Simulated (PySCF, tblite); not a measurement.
# C3H2Cl3GaN2OSe, a complex of two parts: infrared bands, NMR shifts, interaction energy and electronic excitations, part 3 of 4

tblite 0.8.0 and PySCF 2.14.0. Atoms count from 0, parts from 1. Earlier steps stand in the parts before.

## (7) Counterpoise and decomposition: PBE0-D3(0)/6-31++G** Ga:def2-SVP Se:def2-SVP

The job: settings as JSON, then the geometry in Å.

```
{"job": {"kind": "inter", "xc": "PBE0", "basis": {"default": "6-31++G**", "Ga": "def2-SVP", "Se": "def2-SVP"}, "disp": "d3zero", "grid": 4}, "charge": 0, "multiplicity": 1, "parts": [{"atoms": "0-8", "charge": 0, "multiplicity": 1}, {"atoms": "9-12", "charge": 0, "multiplicity": 1}]}
O     -2.171877    -1.421787     0.474298
C     -1.298444    -1.206520    -0.357784
C     -0.164599    -0.344755    -0.194525
C      0.170274     0.402491     0.939579
Se     1.688912     1.333017     0.651472
N      1.672239     0.549595    -1.053866
N      0.713324    -0.194600    -1.215767
H     -1.353682    -1.702764    -1.339745
H     -0.395329     0.421804     1.857921
Cl    -3.101571     1.220565     2.098317
Ga    -2.952348    -0.865962     2.450632
Cl    -4.683445    -2.032516     2.395179
Cl    -1.305992    -1.519675     3.617544
```

Method: PBE0-D3(0)/6-31++G** Ga:def2-SVP Se:def2-SVP interaction energy, counterpoise and uncorrected, gas phase.

Standard output:

```text
part 1, own basis, geometry of the cluster
coarse grid: 43240 points
cycle   1  E = -2700.7121252568  dE =  5.828e-01  |g| = 7.603e-01  |ddm| = 6.868e+00
cycle   2  E = -2698.1690201735  dE =  2.543e+00  |g| = 2.588e+00  |ddm| = 4.416e+00
cycle   3  E = -2700.7708956148  dE = -2.602e+00  |g| = 4.666e-01  |ddm| = 3.694e+00
cycle   4  E = -2700.8266492537  dE = -5.575e-02  |g| = 2.243e-01  |ddm| = 1.666e+00
cycle   5  E = -2700.8351953637  dE = -8.546e-03  |g| = 1.308e-01  |ddm| = 7.148e-01
cycle   6  E = -2700.8385196606  dE = -3.324e-03  |g| = 5.556e-02  |ddm| = 4.133e-01
cycle   7  E = -2700.8392783689  dE = -7.587e-04  |g| = 1.310e-02  |ddm| = 1.686e-01
cycle   8  E = -2700.8393223103  dE = -4.394e-05  |g| = 3.818e-03  |ddm| = 3.026e-02
cycle   9  E = -2700.8393251050  dE = -2.795e-06  |g| = 1.834e-03  |ddm| = 1.206e-02
final grid: 231440 points
cycle  10  E = -2700.8393431469  dE =  2.288e-06  |g| = 3.567e-03  |ddm| = 2.560e-02
cycle  11  E = -2700.8393313911  dE =  1.176e-05  |g| = 7.614e-03  |ddm| = 4.268e-02
cycle  12  E = -2700.8393462349  dE = -1.484e-05  |g| = 6.371e-04  |ddm| = 3.101e-02
cycle  13  E = -2700.8393463240  dE = -8.916e-08  |g| = 1.381e-04  |ddm| = 1.908e-03
cycle  14  E = -2700.8393463284  dE = -4.419e-09  |g| = 2.623e-05  |ddm| = 4.024e-04
cycle  15  E = -2700.8393463286  dE = -1.592e-10  |g| = 8.433e-06  |ddm| = 8.041e-05
converged SCF energy = -2700.8393463286

part 2, own basis, geometry of the cluster
coarse grid: 26368 points
cycle   1  E = -3304.5173662942  dE = -1.055e-01  |g| = 6.601e-01  |ddm| = 2.457e+00
cycle   2  E = -3304.4205914305  dE =  9.677e-02  |g| = 9.826e-01  |ddm| = 1.984e+00
cycle   3  E = -3304.6074640361  dE = -1.869e-01  |g| = 2.581e-02  |ddm| = 1.207e+00
cycle   4  E = -3304.6076138472  dE = -1.498e-04  |g| = 1.137e-02  |ddm| = 5.450e-02
cycle   5  E = -3304.6076518518  dE = -3.800e-05  |g| = 1.127e-03  |ddm| = 1.799e-02
cycle   6  E = -3304.6076522133  dE = -3.615e-07  |g| = 4.727e-04  |ddm| = 2.300e-03
final grid: 116448 points
cycle   7  E = -3304.6077345821  dE =  4.936e-09  |g| = 5.214e-04  |ddm| = 1.464e-03
cycle   8  E = -3304.6077345589  dE =  2.318e-08  |g| = 5.819e-04  |ddm| = 1.574e-03
cycle   9  E = -3304.6077346614  dE = -1.025e-07  |g| = 2.528e-05  |ddm| = 8.560e-04
cycle  10  E = -3304.6077346615  dE = -1.614e-10  |g| = 2.595e-06  |ddm| = 3.267e-05
converged SCF energy = -3304.6077346615

part 1, own basis, relaxed alone
coarse grid: 43240 points
cycle   1  E = -2700.7203668727  dE =  5.913e-01  |g| = 7.470e-01  |ddm| = 6.602e+00
cycle   2  E = -2700.2902226112  dE =  4.301e-01  |g| = 1.608e+00  |ddm| = 5.544e+00
cycle   3  E = -2700.8374345520  dE = -5.472e-01  |g| = 1.105e-01  |ddm| = 3.788e+00
cycle   4  E = -2700.8371241432  dE =  3.104e-04  |g| = 1.095e-01  |ddm| = 8.935e-01
cycle   5  E = -2700.8400581284  dE = -2.934e-03  |g| = 3.010e-02  |ddm| = 4.145e-01
cycle   6  E = -2700.8402651923  dE = -2.071e-04  |g| = 8.625e-03  |ddm| = 1.052e-01
cycle   7  E = -2700.8402804319  dE = -1.524e-05  |g| = 2.489e-03  |ddm| = 3.129e-02
cycle   8  E = -2700.8402817365  dE = -1.305e-06  |g| = 1.133e-03  |ddm| = 8.888e-03
final grid: 231440 points
cycle   9  E = -2700.8403150020  dE =  1.112e-06  |g| = 2.415e-03  |ddm| = 7.903e-03
cycle  10  E = -2700.8403089149  dE =  6.087e-06  |g| = 5.457e-03  |ddm| = 1.888e-02
cycle  11  E = -2700.8403164274  dE = -7.513e-06  |g| = 3.429e-04  |ddm| = 1.461e-02
cycle  12  E = -2700.8403164589  dE = -3.155e-08  |g| = 4.637e-05  |ddm| = 1.373e-03
cycle  13  E = -2700.8403164593  dE = -3.947e-10  |g| = 1.200e-05  |ddm| = 1.214e-04
converged SCF energy = -2700.8403164593

part 2, own basis, relaxed alone
coarse grid: 26368 points
cycle   1  E = -3304.5257358503  dE = -6.537e-02  |g| = 6.549e-01  |ddm| = 2.470e+00
cycle   2  E = -3304.4404827956  dE =  8.525e-02  |g| = 9.576e-01  |ddm| = 1.909e+00
cycle   3  E = -3304.6112101490  dE = -1.707e-01  |g| = 2.606e-02  |ddm| = 1.150e+00
cycle   4  E = -3304.6113708145  dE = -1.607e-04  |g| = 1.022e-02  |ddm| = 5.233e-02
cycle   5  E = -3304.6114010733  dE = -3.026e-05  |g| = 7.262e-04  |ddm| = 1.594e-02
cycle   6  E = -3304.6114012239  dE = -1.506e-07  |g| = 2.321e-04  |ddm| = 1.500e-03
final grid: 116448 points
cycle   7  E = -3304.6114299079  dE = -8.713e-09  |g| = 2.551e-04  |ddm| = 7.756e-04
cycle   8  E = -3304.6114299019  dE =  6.015e-09  |g| = 2.845e-04  |ddm| = 8.182e-04
cycle   9  E = -3304.6114299273  dE = -2.535e-08  |g| = 5.789e-05  |ddm| = 4.657e-04
cycle  10  E = -3304.6114299276  dE = -3.465e-10  |g| = 1.728e-06  |ddm| = 3.970e-05
converged SCF energy = -3304.6114299276

cluster
final grid: 347888 points
cycle   1  E = -6005.4787644065  dE = -3.610e-02  |g| = 9.405e-02  |ddm| = 5.025e+00
cycle   2  E = -6005.4768469924  dE =  1.917e-03  |g| = 1.475e-01  |ddm| = 7.275e-01
cycle   3  E = -6005.4812123809  dE = -4.365e-03  |g| = 3.303e-02  |ddm| = 3.250e-01
cycle   4  E = -6005.4814258629  dE = -2.135e-04  |g| = 8.283e-03  |ddm| = 1.065e-01
cycle   5  E = -6005.4814361505  dE = -1.029e-05  |g| = 5.585e-03  |ddm| = 6.493e-02
cycle   6  E = -6005.4814440141  dE = -7.864e-06  |g| = 1.911e-03  |ddm| = 4.514e-02
cycle   7  E = -6005.4814450268  dE = -1.013e-06  |g| = 4.657e-04  |ddm| = 1.051e-02
cycle   8  E = -6005.4814450813  dE = -5.447e-08  |g| = 1.627e-04  |ddm| = 2.099e-03
cycle   9  E = -6005.4814450874  dE = -6.122e-09  |g| = 5.286e-05  |ddm| = 4.729e-04
cycle  10  E = -6005.4814450880  dE = -6.212e-10  |g| = 1.724e-05  |ddm| = 2.312e-04
converged SCF energy = -6005.4814450880

part 1 in the basis of the cluster
final grid: 347888 points
cycle   1  E = -2700.8401010985  dE = -7.545e-04  |g| = 1.925e-03  |ddm| = 3.439e+00
cycle   2  E = -2700.8401022099  dE = -1.111e-06  |g| = 1.042e-03  |ddm| = 1.500e-01
cycle   3  E = -2700.8401020925  dE =  1.174e-07  |g| = 1.251e-03  |ddm| = 1.560e-02
cycle   4  E = -2700.8401024847  dE = -3.922e-07  |g| = 2.958e-04  |ddm| = 5.327e-03
cycle   5  E = -2700.8401025046  dE = -1.989e-08  |g| = 5.127e-05  |ddm| = 9.969e-04
cycle   6  E = -2700.8401025052  dE = -5.753e-10  |g| = 2.157e-05  |ddm| = 3.371e-04
converged SCF energy = -2700.8401025052

part 2 in the basis of the cluster
final grid: 347888 points
cycle   1  E = -3304.6097092069  dE = -1.972e-03  |g| = 4.029e-03  |ddm| = 2.811e+00
cycle   2  E = -3304.6097112562  dE = -2.049e-06  |g| = 3.948e-03  |ddm| = 1.138e-01
cycle   3  E = -3304.6097155468  dE = -4.291e-06  |g| = 1.113e-03  |ddm| = 1.497e-02
cycle   4  E = -3304.6097157168  dE = -1.700e-07  |g| = 3.935e-04  |ddm| = 2.268e-03
cycle   5  E = -3304.6097157406  dE = -2.382e-08  |g| = 2.717e-05  |ddm| = 1.169e-03
cycle   6  E = -3304.6097157408  dE = -1.901e-10  |g| = 5.343e-06  |ddm| = 1.332e-04
converged SCF energy = -3304.6097157408

Interaction energy (kcal/mol)
  counterpoise      -23.398
  uncorrected       -25.114
  dispersion part    -3.551
  deformation         2.939
  binding           -20.458

Decomposition of the uncorrected value (kcal/mol)
  electrostatic     -36.338
  Pauli              39.110
  orbital           -24.334
  dispersion         -3.551

Charge of each part in the cluster: 0.116 -0.116
```

It took 4.1 min on 1 thread of Intel Xeon Platinum 8488C, shared host; peak memory 0.86 GiB.

In short: -23.40 kcal/mol with counterpoise, basis-set superposition error 1.72.

## (8) Excited states and response: OPBE/STO-3G

Same as in step 7 but for these lines:

```diff
@@ -1,2 +1,2 @@
-{"job": {"kind": "inter", "xc": "PBE0", "basis": {"default": "6-31++G**", "Ga": "def2-SVP", "Se": "def2-SVP"}, "disp": "d3zero", "grid": 4}, "charge": 0, "multiplicity": 1, "parts": [{"atoms": "0-8", "charge": 0, "multiplicity": 1}, {"atoms": "9-12", "charge": 0, "multiplicity": 1}]}
+{"job": {"kind": "uv", "xc": "OPBE", "basis": "STO-3G", "nstates": 10, "ntriplets": 2, "tda": true, "scf": {"conv": 0.01, "max_cycle": 72}}, "charge": 0, "multiplicity": 1, "parts": [{"atoms": "0-8", "charge": 0, "multiplicity": 1}, {"atoms": "9-12", "charge": 0, "multiplicity": 1}]}
 O     -2.171877    -1.421787     0.474298
```

With the program's defaults for keys left out, this is: TDA OPBE/STO-3G, vertical, gas phase, core orbitals frozen in the response.

Standard output:

```text
final grid: 139168 points
cycle   1  E = -5940.3940889659  dE = -3.901e+00  |g| = 9.400e-01  |ddm| = 5.677e+00
cycle   2  E = -5883.4046754222  dE =  5.699e+01  |g| = 7.451e+00  |ddm| = 9.899e+00
cycle   3  E = -5939.2794455865  dE = -5.587e+01  |g| = 2.077e+00  |ddm| = 9.597e+00
cycle   4  E = -5937.5802693776  dE =  1.699e+00  |g| = 2.753e+00  |ddm| = 4.708e+00
cycle   5  E = -5930.1865059438  dE =  7.394e+00  |g| = 6.225e+00  |ddm| = 4.344e+00
cycle   6  E = -5929.6032707678  dE =  5.832e-01  |g| = 6.138e+00  |ddm| = 2.481e-01
cycle   7  E = -5929.0141511791  dE =  5.891e-01  |g| = 6.031e+00  |ddm| = 2.702e-01
cycle   8  E = -5929.5197435343  dE = -5.056e-01  |g| = 6.108e+00  |ddm| = 3.618e-01
cycle   9  E = -5936.9665956215  dE = -7.447e+00  |g| = 3.476e+00  |ddm| = 2.945e+00
cycle  10  E = -5938.4341469819  dE = -1.468e+00  |g| = 2.568e+00  |ddm| = 5.176e+00
cycle  11  E = -5940.3804376562  dE = -1.946e+00  |g| = 1.082e+00  |ddm| = 4.196e+00
cycle  12  E = -5936.7195487362  dE =  3.661e+00  |g| = 2.834e+00  |ddm| = 4.470e+00
cycle  13  E = -5937.9101281266  dE = -1.191e+00  |g| = 2.267e+00  |ddm| = 5.005e+00
cycle  14  E = -5940.6721599816  dE = -2.762e+00  |g| = 4.663e-01  |ddm| = 3.405e+00
cycle  15  E = -5938.3321032492  dE =  2.340e+00  |g| = 2.486e+00  |ddm| = 3.469e+00
cycle  16  E = -5937.6799084779  dE =  6.522e-01  |g| = 2.712e+00  |ddm| = 2.326e+00
cycle  17  E = -5937.9741461974  dE = -2.942e-01  |g| = 2.454e+00  |ddm| = 2.925e+00
cycle  18  E = -5939.2892566979  dE = -1.315e+00  |g| = 2.311e+00  |ddm| = 3.019e+00
cycle  19  E = -5938.2135780008  dE =  1.076e+00  |g| = 2.485e+00  |ddm| = 1.648e+00
cycle  20  E = -5931.7480386071  dE =  6.466e+00  |g| = 5.066e+00  |ddm| = 3.397e+00
cycle  21  E = -5930.8921119673  dE =  8.559e-01  |g| = 4.850e+00  |ddm| = 8.871e-01
cycle  22  E = -5940.5835539191  dE = -9.691e+00  |g| = 6.785e-01  |ddm| = 4.643e+00
cycle  23  E = -5940.0454916078  dE =  5.381e-01  |g| = 1.214e+00  |ddm| = 3.443e+00
cycle  24  E = -5938.7576562951  dE =  1.288e+00  |g| = 2.153e+00  |ddm| = 3.712e+00
cycle  25  E = -5940.7676406944  dE = -2.010e+00  |g| = 2.295e-01  |ddm| = 2.848e+00
cycle  26  E = -5938.4860360111  dE =  2.282e+00  |g| = 1.940e+00  |ddm| = 3.271e+00
cycle  27  E = -5940.7683401922  dE = -2.282e+00  |g| = 2.040e-01  |ddm| = 3.279e+00
cycle  28  E = -5940.7544085951  dE =  1.393e-02  |g| = 3.137e-01  |ddm| = 9.871e-01
cycle  29  E = -5940.7428178602  dE =  1.159e-02  |g| = 3.692e-01  |ddm| = 1.563e-01
cycle  30  E = -5940.7255213476  dE =  1.730e-02  |g| = 4.407e-01  |ddm| = 1.712e-01
cycle  31  E = -5940.7720544995  dE = -4.653e-02  |g| = 2.023e-01  |ddm| = 3.451e-01
cycle  32  E = -5940.7843536484  dE = -1.230e-02  |g| = 8.029e-02  |ddm| = 6.562e-01
cycle  33  E = -5940.7870825023  dE = -2.729e-03  |g| = 2.326e-02  |ddm| = 1.474e-01
converged SCF energy = -5940.7870825023

Static polarisability (au): isotropic 88.220, principal 41.941 73.926 148.792

Singlet excitations
state   eV       nm        f      main configurations
  1   0.4332   2862.1   0.00000   H->L 0.90, H-1->L 0.08
  2   0.5727   2164.9   0.00018   H-1->L 0.72, H-3->L 0.20
  3   0.6613   1874.9   0.00000   H-2->L 0.97
  4   1.2459    995.1   0.00024   H-4->L 0.96
  5   1.6482    752.2   0.00004   H->L+1 0.95
  6   1.6685    743.1   0.00198   H-1->L+1 0.94
  7   1.7965    690.1   0.00042   H-2->L+1 0.99
  8   1.8457    671.7   0.02468   H-3->L+1 0.77, H-3->L 0.15
  9   2.3105    536.6   0.09710   H-3->L 0.36, H-4->L+1 0.20, H-3->L+1 0.18
 10   2.4044    515.7   0.02814   H-4->L+1 0.80, H-3->L 0.09

Triplet excitations (Tamm-Dancoff, eV): 0.2197 0.2972

== part 1 alone, relaxed ==
final grid: 90640 points
cycle   1  E = -2671.7490223352  dE = -1.365e+00  |g| = 8.252e-01  |ddm| = 4.956e+00
cycle   2  E = -2670.0413421986  dE =  1.708e+00  |g| = 2.473e+00  |ddm| = 4.525e+00
cycle   3  E = -2671.9861566418  dE = -1.945e+00  |g| = 1.710e-01  |ddm| = 3.311e+00
cycle   4  E = -2671.9863556335  dE = -1.990e-04  |g| = 1.905e-01  |ddm| = 6.027e-01
cycle   5  E = -2671.9985957795  dE = -1.224e-02  |g| = 3.607e-02  |ddm| = 2.915e-01
cycle   6  E = -2671.9990665903  dE = -4.708e-04  |g| = 4.666e-03  |ddm| = 6.423e-02
converged SCF energy = -2671.9990665903

Static polarisability (au): isotropic 36.762, principal 9.994 37.399 62.893

Singlet excitations
state   eV       nm        f      main configurations
  1   2.5621    483.9   0.00013   H->L 0.98
  2   3.2316    383.7   0.00005   H-1->L 0.93
  3   3.7634    329.4   0.00006   H->L+1 0.93
  4   4.6382    267.3   0.00348   H->L+2 0.98
  5   4.7533    260.8   0.00598   H-1->L+1 0.93
  6   5.3847    230.3   0.03432   H-2->L 0.49, H-1->L+2 0.38, H-3->L 0.08
  7   5.9778    207.4   0.00482   H-4->L 0.96
  8   6.3540    195.1   0.16116   H-3->L+1 0.35, H-2->L+1 0.31, H-1->L+2 0.16
  9   6.6868    185.4   0.04234   H-2->L+1 0.34, H-3->L+1 0.21, H-7->L 0.18
 10   6.8051    182.2   0.00003   H-2->L+2 0.99

Triplet excitations (Tamm-Dancoff, eV): 2.2095 2.9062

== part 2 alone, relaxed ==
final grid: 48528 points
cycle   1  E = -3268.6837327290  dE = -2.548e+00  |g| = 2.995e-01  |ddm| = 2.722e+00
cycle   2  E = -3256.4591908596  dE =  1.222e+01  |g| = 7.047e+00  |ddm| = 7.868e+00
cycle   3  E = -3264.3227458217  dE = -7.864e+00  |g| = 3.788e+00  |ddm| = 5.087e+00
cycle   4  E = -3266.1716291929  dE = -1.849e+00  |g| = 2.622e+00  |ddm| = 3.312e+00
cycle   5  E = -3266.3024621916  dE = -1.308e-01  |g| = 2.525e+00  |ddm| = 3.166e+00
cycle   6  E = -3266.5029836467  dE = -2.005e-01  |g| = 2.370e+00  |ddm| = 3.132e+00
cycle   7  E = -3268.6749404900  dE = -2.172e+00  |g| = 4.834e-01  |ddm| = 3.647e+00
cycle   8  E = -3266.8002295909  dE =  1.875e+00  |g| = 2.075e+00  |ddm| = 3.674e+00
cycle   9  E = -3266.8472681915  dE = -4.704e-02  |g| = 2.028e+00  |ddm| = 2.861e+00
cycle  10  E = -3268.7272096311  dE = -1.880e+00  |g| = 2.203e-01  |ddm| = 3.790e+00
cycle  11  E = -3268.7498024615  dE = -2.259e-02  |g| = 7.040e-02  |ddm| = 7.743e-01
cycle  12  E = -3268.7509154199  dE = -1.113e-03  |g| = 4.495e-02  |ddm| = 6.848e-02
converged SCF energy = -3268.7509154199

Static polarisability (au): isotropic 30.738, principal 16.078 37.990 38.146

Singlet excitations
state   eV       nm        f      main configurations
  1   0.9228   1343.6   0.00000   H->L 1.00
  2   0.9262   1338.6   0.00000   H-1->L 1.00
  3   1.4978    827.8   0.00090   H-2->L 1.00
  4   1.5170    817.3   0.00092   H-3->L 1.00
  5   2.3234    533.6   0.00016   H->L+1 0.99
  6   2.3273    532.7   0.00017   H-1->L+1 0.99
  7   2.7586    449.4   0.00000   H-2->L+1 1.00
  8   2.7738    447.0   0.00000   H-3->L+1 1.00
  9   3.0543    405.9   0.02724   H-4->L 0.99
 10   5.3321    232.5   0.00000   H-5->L 1.00

Triplet excitations (Tamm-Dancoff, eV): 0.8244 0.8273
```

Wall time 67 s (1 thread of Intel Xeon Platinum 8488C, shared host); peak memory 0.76 GiB.

The run ended normally, but its values are not to be used for the molecule: the SCF threshold of 0.01 Eh is far too loose; the basis STO-3G is minimal.

## (9) Interaction energy: minimum 2 of the search, PBE0-D3(BJ)/def2-SVP

The job: settings as JSON, then the geometry in Å.

```
{"job": {"kind": "inter", "xc": "PBE0", "basis": "def2-SVP", "disp": "d3bj"}, "charge": 0, "multiplicity": 1, "parts": [{"atoms": "0-8", "charge": 0, "multiplicity": 1}, {"atoms": "9-12", "charge": 0, "multiplicity": 1}]}
O     -2.222183    -0.308598     0.742546
C     -1.522637    -0.058239    -0.197248
C     -0.078315     0.228650    -0.087984
C      0.650133     0.274329     1.085431
Se     2.386613     0.665630     0.701172
N      1.893730     0.714420    -1.021227
N      0.665399     0.476919    -1.184459
H     -1.893640    -0.015949    -1.238305
H      0.248216     0.102080     2.067072
Cl     1.996378     0.973063    -4.280171
Ga     0.164194     0.536285    -3.381554
Cl    -1.244077     2.097770    -3.241011
Cl    -0.521943    -1.452223    -3.506694
```

With the program's defaults for keys left out, this is: PBE0-D3(BJ)/def2-SVP interaction energy, counterpoise and uncorrected, gas phase.

Standard output:

```text
part 1, own basis, geometry of the cluster
coarse grid: 43240 points
cycle   1  E = -2700.4720548060  dE =  5.580e-01  |g| = 7.772e-01  |ddm| = 3.979e+00
cycle   2  E = -2700.0536119901  dE =  4.184e-01  |g| = 1.612e+00  |ddm| = 3.165e+00
cycle   3  E = -2700.5973656224  dE = -5.438e-01  |g| = 1.100e-01  |ddm| = 2.419e+00
cycle   4  E = -2700.5970643221  dE =  3.013e-04  |g| = 1.125e-01  |ddm| = 2.737e-01
cycle   5  E = -2700.6002552634  dE = -3.191e-03  |g| = 2.613e-02  |ddm| = 1.555e-01
cycle   6  E = -2700.6003923174  dE = -1.371e-04  |g| = 9.374e-03  |ddm| = 2.857e-02
cycle   7  E = -2700.6004092872  dE = -1.697e-05  |g| = 2.251e-03  |ddm| = 1.028e-02
cycle   8  E = -2700.6004102817  dE = -9.945e-07  |g| = 9.916e-04  |ddm| = 3.557e-03
final grid: 90640 points
cycle   9  E = -2700.6004044121  dE =  6.454e-07  |g| = 1.956e-03  |ddm| = 3.443e-03
cycle  10  E = -2700.6004012128  dE =  3.199e-06  |g| = 4.175e-03  |ddm| = 5.792e-03
cycle  11  E = -2700.6004052904  dE = -4.078e-06  |g| = 3.296e-04  |ddm| = 4.099e-03
cycle  12  E = -2700.6004053184  dE = -2.797e-08  |g| = 5.038e-05  |ddm| = 3.423e-04
cycle  13  E = -2700.6004053189  dE = -5.339e-10  |g| = 9.990e-06  |ddm| = 6.075e-05
converged SCF energy = -2700.6004053189

part 2, own basis, geometry of the cluster
coarse grid: 26368 points
cycle   1  E = -3304.1452290428  dE = -1.404e-01  |g| = 6.585e-01  |ddm| = 2.427e+00
cycle   2  E = -3304.0524505303  dE =  9.278e-02  |g| = 9.733e-01  |ddm| = 1.644e+00
cycle   3  E = -3304.2322216223  dE = -1.798e-01  |g| = 2.720e-02  |ddm| = 9.968e-01
cycle   4  E = -3304.2323841694  dE = -1.625e-04  |g| = 1.083e-02  |ddm| = 4.090e-02
cycle   5  E = -3304.2324169713  dE = -3.280e-05  |g| = 1.531e-03  |ddm| = 1.430e-02
cycle   6  E = -3304.2324176551  dE = -6.838e-07  |g| = 3.659e-04  |ddm| = 2.114e-03
final grid: 48528 points
cycle   7  E = -3304.2323925880  dE = -2.540e-08  |g| = 3.826e-04  |ddm| = 8.014e-04
cycle   8  E = -3304.2323925871  dE =  8.845e-10  |g| = 3.977e-04  |ddm| = 5.818e-04
cycle   9  E = -3304.2323926097  dE = -2.257e-08  |g| = 1.899e-05  |ddm| = 2.903e-04
cycle  10  E = -3304.2323926098  dE = -5.912e-11  |g| = 5.048e-06  |ddm| = 2.723e-05
converged SCF energy = -3304.2323926098

part 1, own basis, relaxed alone: E = -2700.6027116434 (as before)

part 2, own basis, relaxed alone: E = -3304.2372886206 (as before)

cluster
final grid: 139168 points
cycle   1  E = -6004.8656741520  dE = -4.066e-02  |g| = 1.251e-01  |ddm| = 1.146e+00
cycle   2  E = -6004.8521887361  dE =  1.349e-02  |g| = 2.658e-01  |ddm| = 5.189e-01
cycle   3  E = -6004.8706326658  dE = -1.844e-02  |g| = 2.637e-02  |ddm| = 3.210e-01
cycle   4  E = -6004.8707826598  dE = -1.500e-04  |g| = 1.075e-02  |ddm| = 4.059e-02
cycle   5  E = -6004.8708019245  dE = -1.926e-05  |g| = 5.995e-03  |ddm| = 1.633e-02
cycle   6  E = -6004.8708091627  dE = -7.238e-06  |g| = 1.883e-03  |ddm| = 6.675e-03
cycle   7  E = -6004.8708098650  dE = -7.023e-07  |g| = 6.757e-04  |ddm| = 2.360e-03
cycle   8  E = -6004.8708099654  dE = -1.004e-07  |g| = 1.870e-04  |ddm| = 8.160e-04
cycle   9  E = -6004.8708099726  dE = -7.225e-09  |g| = 3.626e-05  |ddm| = 1.968e-04
cycle  10  E = -6004.8708099729  dE = -3.129e-10  |g| = 1.733e-05  |ddm| = 5.506e-05
converged SCF energy = -6004.8708099729

part 1 in the basis of the cluster
final grid: 139168 points
cycle   1  E = -2700.6035737042  dE = -3.172e-03  |g| = 9.251e-03  |ddm| = 3.567e-01
cycle   2  E = -2700.6035841317  dE = -1.043e-05  |g| = 1.092e-02  |ddm| = 3.420e-02
cycle   3  E = -2700.6036091571  dE = -2.503e-05  |g| = 4.570e-03  |ddm| = 1.775e-02
cycle   4  E = -2700.6036141740  dE = -5.017e-06  |g| = 1.754e-03  |ddm| = 7.411e-03
cycle   5  E = -2700.6036148578  dE = -6.839e-07  |g| = 3.689e-04  |ddm| = 1.864e-03
cycle   6  E = -2700.6036148835  dE = -2.566e-08  |g| = 1.435e-04  |ddm| = 4.979e-04
cycle   7  E = -2700.6036148873  dE = -3.827e-09  |g| = 3.872e-05  |ddm| = 1.841e-04
cycle   8  E = -2700.6036148876  dE = -3.256e-10  |g| = 1.328e-05  |ddm| = 5.315e-05
converged SCF energy = -2700.6036148876

part 2 in the basis of the cluster
final grid: 139168 points
cycle   1  E = -3304.2358428106  dE = -3.451e-03  |g| = 6.048e-03  |ddm| = 4.035e-01
cycle   2  E = -3304.2358538860  dE = -1.108e-05  |g| = 4.332e-03  |ddm| = 2.265e-02
cycle   3  E = -3304.2358585771  dE = -4.691e-06  |g| = 1.747e-03  |ddm| = 7.584e-03
cycle   4  E = -3304.2358592166  dE = -6.396e-07  |g| = 6.450e-04  |ddm| = 2.119e-03
cycle   5  E = -3304.2358592666  dE = -4.997e-08  |g| = 6.920e-05  |ddm| = 4.177e-04
cycle   6  E = -3304.2358592679  dE = -1.344e-09  |g| = 7.017e-06  |ddm| = 8.847e-05
cycle   7  E = -3304.2358592680  dE = -8.640e-12  |g| = 2.243e-06  |ddm| = 1.349e-05
converged SCF energy = -3304.2358592680

Interaction energy (kcal/mol)
  counterpoise      -24.101
  uncorrected       -28.293
  dispersion part    -4.437
  deformation         4.521
  binding           -19.579

Decomposition of the uncorrected value (kcal/mol)
  electrostatic     -36.631
  Pauli              41.513
  orbital           -28.737
  dispersion         -4.437

Charge of each part in the cluster: 0.142 -0.142
```

Wall time 84 s (1 thread of Intel Xeon Platinum 8488C, shared host); peak memory 0.78 GiB.

In short: -24.10 kcal/mol with counterpoise, basis-set superposition error 4.19.

(Part 3 of 4 ends here.)
